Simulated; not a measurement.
# K2Li2C: a trial structure relaxed, part 3 of 4

The task: take a trial cell of K2Li2C to zero force and stress.

DFT PBE, scalar-relativistic, plane waves, PAW. Earlier steps stand in the parts before.

### Step 5. Final relaxation

The end of the coarse run is made exact in the group found at a tolerance of 0.06 Å and reduced to its primitive cell.

Contents of input.yaml:

```yaml
crystal:
  lattice:
    - [5.5128321259, 0.0, 0.0]
    - [-2.7564160629, 4.7742526678, 0.0]
    - [0.0, 0.0, 7.1023600455]
  atoms:
    - { symbol: K, position: [0.3333333333, 0.6666666667, 0.0] }
    - { symbol: K, position: [0.6666666667, 0.3333333333, 0.0] }
    - { symbol: Li, position: [0.0, 0.0, 0.7200179212] }
    - { symbol: Li, position: [0.0, 0.0, 0.2799820788] }
    - { symbol: C, position: [0.0, 0.0, 0.0], spin: 0.55 }
basis:
  ecutwfc: 420
kpoints:
  mp_grid: { grid: [12, 12, 6] }
hamiltonian:
  xc: pbe
scf:
  occupations: { method: gaussian, width: 0.1 }
output:
  forces: true
  stress: true
  eigenvalues: true
  populations: true
magnetization:
  spin_polarized: true
relax:
  adjacent_minimum: "off"
  f_tol: 0.01
  max_steps: 80
  cell: { stress_tol: 0.05 }
```

On the command line:

```
$ dft run input.yaml --threads 1 --pin off --max-ram 2560MiB --backend cpu --events-out ev --progress --plain --runs-dir out
```

Log:

```text
Warning: RAYON_NUM_THREADS=1 ignored (pool sized by the plan → 1); use --threads N
Engine: dft, aarch64-unknown-linux-gnu
Pseudopotentials: kind: paw
Pseudopotential: K, paw, valence charge 9, recommended cutoff 420 eV (normal), K.paw
Pseudopotential: Li, paw, valence charge 3, recommended cutoff 420 eV (normal), Li.paw
Pseudopotential: C, paw, valence charge 4, recommended cutoff 420 eV (normal), C.paw
Functional definition: PBE
  parameter kappa = 0.804
  parameter beta = 0.06672455060314922
  exchange = pbe_x(kappa = kappa, mu = beta*pi^2/3)
  correlation = pbe_c(beta = beta)
Crystal: 5 atoms, lattice volume = 186.932 Å³
Basis set: ecut = 420 eV, 3617 PW (Γ), exchange–correlation on 80×80×96 points (8 copies of the dense FFT grid, shifted against one another)
Bands: 20, of which v1, the nominal top of the filled ones, is band 14 counted from 1 (13 counted from 0)
Symmetry: 24 space group operations
Space group: P6/mmm (ITA 191), of the structure as read, at distance tolerance 5.7e-5 Å
Magnetic group: BNS 191.233 (UNI 1463), of the structure as read, at distance tolerance 5.7e-5 Å
k-points: 76 of 864
Non-local potential: K, projectors of the file, l = 0: 3, l = 1: 2, l = 2: 2
Non-local potential: Li, projectors of the file, l = 0: 3, l = 1: 2, l = 2: 1
Non-local potential: C, projectors of the file, l = 0: 2, l = 1: 2, l = 2: 1
PAW form: soft (Blöchl's): semilocal exchange-correlation on the pseudo side does not see the compensation charge
PAW one-centre angular grid: K, 110 points (default); XC on 64 Gauss nodes
PAW one-centre angular grid: Li, 110 points (default); XC on 64 Gauss nodes
PAW one-centre angular grid: C, 110 points (default); XC on 64 Gauss nodes
Initial density: superposition of atomic densities (chi_scale 0.1, normalization cell, long waves kept (reshape's long-wave potential 0.02 eV rms))
Starting moments: Σ|m| = 0.55 μB on 1 of 5 sites
Initial wavefunctions: pseudopotential atomic-orbital guess
Functional: x = pbe(κ = 0.804, μ = 0.2195149727645171), c = pbe(β = 0.06672455060314922)
SCF iter   1: F=—  HF=-3734.232692 eV  |F-HF|=—  |Δ(HF+E_count)|=         —  Δρ=2.75e-2 (↑1.80e-2 ↓2.75e-2)  dr2=1.56e1  dr2_m=4.87e-2  M=0.000 μB ∫|m|=0.254 μB  β_m=0.30  ethr=3.10e-3  ⟨swp⟩=6.7  Hψ=17241  notcnv=0
preconditioner: auto → Resta (q_TF=auto, 1.988 Å⁻¹)  ε∞=3.3  [insulator: Δε(μ)=0.703 eV  Ē_g=4.340 eV  σ=0.100 eV  W_gap=1.00  n_scr=22 (ndim 8)  ℏωp=6.7 eV  f_vac=0.004  D(μ)=0.00/eV (n_scr^D=0)  ε∞_Penn≈3.3]
spin=Collinear: Resta preconditioning applied to the charge; magnetization (m = ρ↑ − ρ↓) channel mixes plain (no charge-response kernel on spin).
SCF iter   2: F=—  HF=-3731.905445 eV  |F-HF|=—  |Δ(HF+E_count)|=    2.33e0  Δρ=1.12e-2 (↑1.12e-2 ↓8.96e-3)  dr2=1.31e0  dr2_m=4.30e-3  M=0.304 μB ∫|m|=0.423 μB  β_m=0.30  ethr=3.10e-3  ⟨swp⟩=3.1  Hψ=6051  notcnv=0  defer=203
preconditioner: auto → Kerker (q_TF=auto, 1.988 Å⁻¹)  [metal: Δε(μ)=0.011 eV  Ē_g=3.045 eV  σ=0.100 eV  W_gap=0.06  n_scr=22 (ndim 8)  ℏωp=6.7 eV  f_vac=0.006  D(μ)=4.21/eV (n_scr^D=22)]
spin=Collinear: Kerker preconditioning applied to the charge; magnetization (m = ρ↑ − ρ↓) channel mixes plain (no charge-response kernel on spin).
SCF iter   3: F=—  HF=-3731.765674 eV  |F-HF|=—  |Δ(HF+E_count)|=   1.40e-1  Δρ=6.98e-3 (↑6.98e-3 ↓5.95e-3)  dr2=1.02e0  dr2_m=2.32e-3  M=0.297 μB ∫|m|=0.417 μB  β_m=0.30  ethr=3.10e-3  ⟨swp⟩=1.5  Hψ=3138  notcnv=0  defer=203
SCF iter   4: F=—  HF=-3731.614544 eV  |F-HF|=—  |Δ(HF+E_count)|=   1.51e-1  Δρ=8.90e-3 (↑3.70e-3 ↓8.90e-3)  dr2=8.59e-1  dr2_m=2.82e-2  M=0.840 μB ∫|m|=0.865 μB  β_m=1.00  ethr=3.10e-3  ⟨swp⟩=2.8  Hψ=4271  notcnv=0  defer=203
SCF iter   5: F=—  HF=-3731.573336 eV  |F-HF|=—  |Δ(HF+E_count)|=   4.12e-2  Δρ=2.17e-3 (↑2.17e-3 ↓2.12e-3)  dr2=1.10e-1  dr2_m=5.88e-4  M=0.775 μB ∫|m|=0.852 μB  β_m=1.00  ethr=3.07e-3  ⟨swp⟩=2.3  Hψ=4659  notcnv=0  defer=151
SCF iter   6: F=—  HF=-3731.567825 eV  |F-HF|=—  |Δ(HF+E_count)|=   5.51e-3  Δρ=2.13e-3 (↑1.93e-3 ↓2.13e-3)  dr2=2.13e-2  dr2_m=5.74e-3  M=0.979 μB ∫|m|=1.047 μB  β_m=1.00  ethr=3.94e-4  ⟨swp⟩=2.0  Hψ=3926  notcnv=0  defer=151
SCF iter   7: F=—  HF=-3731.579746 eV  |F-HF|=—  |Δ(HF+E_count)|=   1.19e-2  Δρ=2.46e-3 (↑1.26e-3 ↓2.46e-3)  dr2=6.24e-2  dr2_m=3.73e-3  M=1.148 μB ∫|m|=1.223 μB  β_m=1.00  ethr=7.61e-5  ⟨swp⟩=2.0  Hψ=3415  notcnv=0  defer=151
SCF iter   8: F=—  HF=-3731.584376 eV  |F-HF|=—  |Δ(HF+E_count)|=   4.63e-3  Δρ=1.90e-3 (↑1.14e-3 ↓1.90e-3)  dr2=5.88e-2  dr2_m=1.55e-3  M=1.248 μB ∫|m|=1.334 μB  β_m=0.30  ethr=7.61e-5  ⟨swp⟩=2.0  Hψ=3329  notcnv=0  defer=151
Mixer restart at iter 8: flushing history
spin-set hold released at iteration 8 (site moments contracting): the magnetisation degrees of freedom join the quasi-Newton model from the next iteration; the mixer history was flushed
SCF iter   9: F=—  HF=-3731.583399 eV  |F-HF|=—  |Δ(HF+E_count)|=   9.77e-4  Δρ=1.00e-3 (↑1.00e-3 ↓6.70e-4)  dr2=1.57e-2  dr2_m=6.82e-4  M=1.227 μB ∫|m|=1.319 μB  β_m=0.40  ethr=7.61e-5  ⟨swp⟩=1.7  Hψ=3222  notcnv=0  defer=151
SCF iter  10: F=—  HF=-3731.585033 eV  |F-HF|=—  |Δ(HF+E_count)|=   1.63e-3  Δρ=7.52e-4 (↑7.52e-4 ↓5.47e-4)  dr2=1.08e-2  dr2_m=4.05e-4  M=1.254 μB ∫|m|=1.349 μB  β_m=0.34  ethr=5.59e-5  ⟨swp⟩=1.4  Hψ=3190  notcnv=0  defer=151
SCF iter  11: F=—  HF=-3731.585528 eV  |F-HF|=—  |Δ(HF+E_count)|=   4.95e-4  Δρ=3.93e-4 (↑3.93e-4 ↓2.21e-4)  dr2=2.82e-3  dr2_m=5.11e-5  M=1.282 μB ∫|m|=1.385 μB  β_m=0.73  ethr=3.85e-5  ⟨swp⟩=2.0  Hψ=3608  notcnv=0  defer=151
SCF iter  12: F=—  HF=-3731.584770 eV  |F-HF|=—  |Δ(HF+E_count)|=   7.58e-4  Δρ=2.11e-4 (↑1.93e-4 ↓2.11e-4)  dr2=1.45e-4  dr2_m=5.54e-5  M=1.302 μB ∫|m|=1.409 μB  β_m=0.86  ethr=1.01e-5  ⟨swp⟩=2.0  Hψ=3960  notcnv=0  defer=151
SCF iter  13: F=—  HF=-3731.584993 eV  |F-HF|=—  |Δ(HF+E_count)|=   2.24e-4  Δρ=1.36e-4 (↑8.44e-5 ↓1.36e-4)  dr2=7.17e-5  dr2_m=1.59e-5  M=1.284 μB ∫|m|=1.390 μB  β_m=0.93  ethr=5.16e-7  ⟨swp⟩=2.0  Hψ=3774  notcnv=0  defer=151
SCF iter  14: F=—  HF=-3731.585472 eV  |F-HF|=—  |Δ(HF+E_count)|=   4.78e-4  Δρ=1.95e-5 (↑1.42e-5 ↓1.95e-5)  dr2=9.02e-7  dr2_m=3.70e-7  M=1.269 μB ∫|m|=1.373 μB  β_m=0.97  ethr=2.56e-7  ⟨swp⟩=2.2  Hψ=4059  notcnv=0  defer=151
SCF iter  15: F=—  HF=-3731.585474 eV  |F-HF|=—  |Δ(HF+E_count)|=   2.23e-6  Δρ=6.49e-6 (↑3.27e-6 ↓6.49e-6)  dr2=1.12e-7  dr2_m=3.10e-8  M=1.268 μB ∫|m|=1.372 μB  β_m=0.98  ethr=3.22e-9  ⟨swp⟩=2.9  Hψ=5040  notcnv=0  defer=151
SCF iter  16: F=—  HF=-3731.585474 eV  |F-HF|=—  |Δ(HF+E_count)|=   3.97e-7  Δρ=1.38e-6 (↑1.14e-6 ↓1.38e-6)  dr2=9.72e-9  dr2_m=2.00e-9  M=1.268 μB ∫|m|=1.372 μB  β_m=0.99  ethr=3.57e-10  ⟨swp⟩=11.2  Hψ=14489  notcnv=0
iter 17 did not close the SCF: its close was put off until two iterations running show no level that it waits for move by more than its bar (scf_convergence_deferred on its scf_iter line)
SCF iter  17: F=-3731.585474 eV  HF=-3731.585474 eV  |F-HF|=2.00e-9  |Δ(HF+E_count)|=   3.40e-8  Δρ=7.38e-7 (↑5.42e-7 ↓7.38e-7)  dr2=2.21e-9  dr2_m=5.04e-10  M=1.268 μB ∫|m|=1.372 μB  β_m=1.00  ethr=3.47e-11  ⟨swp⟩=3.8  Hψ=8188  notcnv=0
SCF iter  18: F=-3731.585474 eV  HF=-3731.585474 eV  |F-HF|=2.30e-10  |Δ(HF+E_count)|=   7.10e-9  Δρ=1.97e-7 (↑1.47e-7 ↓1.97e-7)  dr2=1.52e-10  dr2_m=3.34e-11  M=1.268 μB ∫|m|=1.372 μB  ethr=7.88e-12  ⟨swp⟩=1.0  Hψ=7774  notcnv=0
SCF 1 converged in 18 iterations: F = -3731.585474 eV  dr2 = 1.52e-10
relax step   1: F+E_penalty+E_count = -3731.58547431 eV  Δ(F+E_penalty+E_count) = +0.000e0 eV  max|allowed force component| = 3.063e-2 eV/Å  Δτ_max = 0.0000 Å  P = +0.036 GPa  Ω = 186.932 Å³  (18 SCF iters, dr2 threshold 1.00e-7 eV, accepted)
[... 18 lines left out ...]
relax step   2: F+E_penalty+E_count = -3731.58571114 eV  Δ(F+E_penalty+E_count) = -2.368e-4 eV  max|allowed force component| = 1.551e-2 eV/Å  Δτ_max = 0.0004 Å  P = +0.019 GPa  Ω = 187.060 Å³  energy of the carried Pulay correction = -2.096e-5 eV  (8 SCF iters, dr2 threshold 5.86e-8 eV, accepted)
[... 15 lines left out ...]
relax step   3: F+E_penalty+E_count = -3731.58580410 eV  Δ(F+E_penalty+E_count) = -9.296e-5 eV  max|allowed force component| = 9.664e-4 eV/Å  Δτ_max = 0.0019 Å  P = +0.001 GPa  Ω = 187.333 Å³  energy of the carried Pulay correction = -6.544e-5 eV  (9 SCF iters, dr2 threshold 1.83e-8 eV, accepted)
[... 12 lines left out ...]
relax step   4: F+E_penalty+E_count = -3731.58589243 eV  Δ(F+E_penalty+E_count) = -8.833e-5 eV  max|allowed force component| = 9.449e-4 eV/Å  Δτ_max = 0.0000 Å  P = +0.001 GPa  Ω = 187.333 Å³  stress off target by 5.36e-3 GPa  SCF on the basis re-selected at this cell (its energy is not comparable with the rows above)  (7 SCF iters)
basis re-selected at this cell: Δ(F+E_penalty+E_count) = -8.833e-5 eV, ΔP = +0.001 GPa vs the last step (what re-selecting the basis moved, of the pressure what is left beyond the Pulay correction that the steps carried, after the strain that the cell walked since its last selection, with what the two solves' SCF thresholds leave and, on support functions, any second-order correction that the steps lacked; it is no measure of the basis error at this ecutwfc). This SCF's stress stands 5.36e-3 GPa from its target on what of the cell is left free (relax.cell.stress_tol is 5.00e-2 GPa) and its largest allowed force component is 9.45e-4 eV/Å (relax.f_tol is 1.00e-2 eV/Å): within both
SCF converged after 7 iterations
Magnetization: 1.2798 μB (14.6399 up, 13.3601 down)
Absolute magnetization: 1.3857 μB (∫|ρ↑−ρ↓|, with the PAW one-centre terms)
Spin contamination: 0.0402 ħ² per cell (⟨S²⟩ above its minimum at these occupations)
Per-site moments (μB) at R_I (Å): [(0.012810366572160671, 1.3112574103350436), (0.012810366572160616, 1.3112574103350436), (0.017157519845450452, 0.8235063417714762), (0.017157519845450435, 0.8235063417714762), (0.5178980456478164, 0.8235063417714762)]
Free energy (F): -3731.585892 eV
Harris-Foulkes:  -3731.585892 eV  (|F-HF|=2.55e-11)
Internal energy: -3731.561852 eV  (E = F + TS)
E sigma→0 (E₀):  -3731.573872 eV
Entropy (-TS):   -0.024040 eV (-4.808 meV/atom)
Fermi energy:    1.481309 eV
--- Per-component energies (eV) ---
  E_band       = -469.742049
  E_kinetic    = 631.085481
  E_local      = -2394.189752  (includes V_loc(G=0)·N_el)
  E_nonlocal   = -13.186162
  E_hartree    = 902.914489
  E_xc         = -335.287192
  E_vxc        = -410.915560  (∫ρ·V_xc dr)
  E_paw        = -1703.873968  (= ΣΔE_a)
  E_vpaw       = -88.365298  (= ΣTr[D̂ρ^β])
  E_aug_tail   = 0.000026  (compensation charges beyond the density's cutoff)
  E_ewald      = -819.024774
  E_smearing   = -0.024040  (= −TS)
  E_closure    = 0.000000  (closes the sum)
  Σ components = -3731.585892   (vs F -3731.585892, Δ=0.00e0)
--- Forces (eV/Å), atoms counted from 1 ---
  atom   1  K     -0.00000000     0.00000000    -0.00000000
  atom   2  K      0.00000000    -0.00000000     0.00000000
  atom   3  Li     0.00000000     0.00000000    -0.00094493
  atom   4  Li    -0.00000000    -0.00000000     0.00094493
  atom   5  C      0.00000000     0.00000000     0.00000000
  max |Σ_I F_I| component: 4.63e-17 eV/Å
--- Stress (GPa, compression-positive) ---
       -0.000825       0.000000      -0.000000
       -0.000000      -0.000825       0.000000
       -0.000000       0.000000       0.005355
  P = ⅓ Tr σ = 0.0012 GPa (0.012 kbar)
--- Band table (eV; the first three rows and the last of 152) ---
  k-point 0 ↑: bands = ["-44.9019", "-44.8995", "-30.0331", "-29.8362", "-13.7669", "-13.7669", "-13.5610", "-13.3469", "-13.1300", "-13.1300", "-7.1059", "0.1379", "0.3960", "0.5908", "0.5908", "4.0701", "4.0990", "5.7392", "5.7392", "5.7404"]
  k-point 1 ↑: bands = ["-44.9019", "-44.8995", "-30.0331", "-29.8362", "-13.7669", "-13.7669", "-13.5611", "-13.3469", "-13.1300", "-13.1300", "-7.1057", "0.0345", "0.5898", "0.5967", "0.5967", "3.2610", "4.9089", "5.2245", "5.2245", "5.6189"]
  k-point 2 ↑: bands = ["-44.9018", "-44.8995", "-30.0331", "-29.8362", "-13.7669", "-13.7669", "-13.5613", "-13.3469", "-13.1300", "-13.1300", "-7.1052", "-0.0664", "0.6083", "0.6083", "0.9352", "2.5508", "4.8689", "4.8689", "5.4664", "5.4664"]
  k-point 75 ↓: bands = ["-44.8741", "-44.8720", "-29.9264", "-29.9264", "-13.8788", "-13.4606", "-13.4606", "-13.4437", "-13.4437", "-13.0002", "-5.9209", "0.8058", "1.2087", "1.2087", "2.5165", "2.5165", "2.7069", "4.4724", "4.4724", "5.3082"]
--- Relaxed structure (3 steps of the walk, 3 accepted, 1 SCFs on fresh bases) ---
  F+E_penalty+E_count = -3731.58589243 eV   max|allowed force component| = 9.449e-4 eV/Å   (the final SCF, on the basis selected at the relaxed cell)
  cell:  # Å, volume = 187.3329 Å³
    - [5.505853227882395, -2.8830888488275475e-11, 0.0]
    - [-2.7529266139162294, 4.768208764869121, 0.0]
    - [0.0, 0.0, 7.135659734710672]
  atoms:
    - { symbol: K, position: [0.33333333333333337, 0.6666666666666669, 0.0] }
    - { symbol: K, position: [0.6666666666666667, 0.3333333333333333, 0.0] }
    - { symbol: Li, position: [-4.435451610170139e-35, -3.63059324790545e-35, 0.7202250268964037] }
    - { symbol: Li, position: [-4.1443232783654943e-35, -3.63059324790369e-35, 0.27977497310359634] }
    - { symbol: C, position: [3.786169015181149e-36, -5.647589496697803e-35, 0.0] }
--- Löwdin populations: 5 sites ---
  site symbol       q [e]    m [muB]
     0      K      8.4494    -0.0621
     1      K      8.4494    -0.0621
     2     Li      2.6351     0.1047
     3     Li      2.6351     0.1047
     4      C      5.4722     1.1110
  spilling = 0.012813 (of n_electrons = 28.000000)
```

Run time: 2 min. Hardware: 1 thread of Arm Neoverse V2, shared host; peak memory 0.73 GiB.

The steps of the relaxation:

```
step  energy from step 1 (eV/cell)  largest force component (eV/Å)  pressure (GPa)  volume (Å³)
   1                        0.0000                          0.0306            0.04       186.93
   2                       -0.0002                          0.0155            0.02       187.06
   3                       -0.0003                          0.0010            0.00       187.33
   4                       -0.0004                          0.0009            0.00       187.33
```

Step 1 is the start. Step 4 repeats the geometry before it on a plane-wave basis chosen anew for that cell, so its energy need not be comparable with the rows above.

|  | before | after | change |
| --- | --- | --- | --- |
| a (Å) | 5.513 | 5.506 | -0.1 % |
| b (Å) | 5.513 | 5.506 | -0.1 % |
| c (Å) | 7.102 | 7.136 | +0.5 % |
| volume (Å³/atom) | 37.39 | 37.47 | +0.2 % |
| shortest distance (Å) | 1.989 | 1.996 | +0.4 % |
| space group (0.01 Å) | P6/mmm | P6/mmm | same |

The run keeps the 24 symmetry operations of the start, so it could not have lowered the symmetry.

By site:

| atom | moment in the atom's sphere (μB) | Löwdin electrons |
| --- | --- | --- |
| K1 | 0.01 | 8.45 |
| K2 | 0.01 | 8.45 |
| Li3 | 0.02 | 2.64 |
| Li4 | 0.02 | 2.64 |
| C5 | 0.52 | 5.47 |

The Löwdin counts miss 0.36 of the 28 electrons, which the atomic orbitals do not span, so they are no charges.

(Part 3 of 4 ends here.)
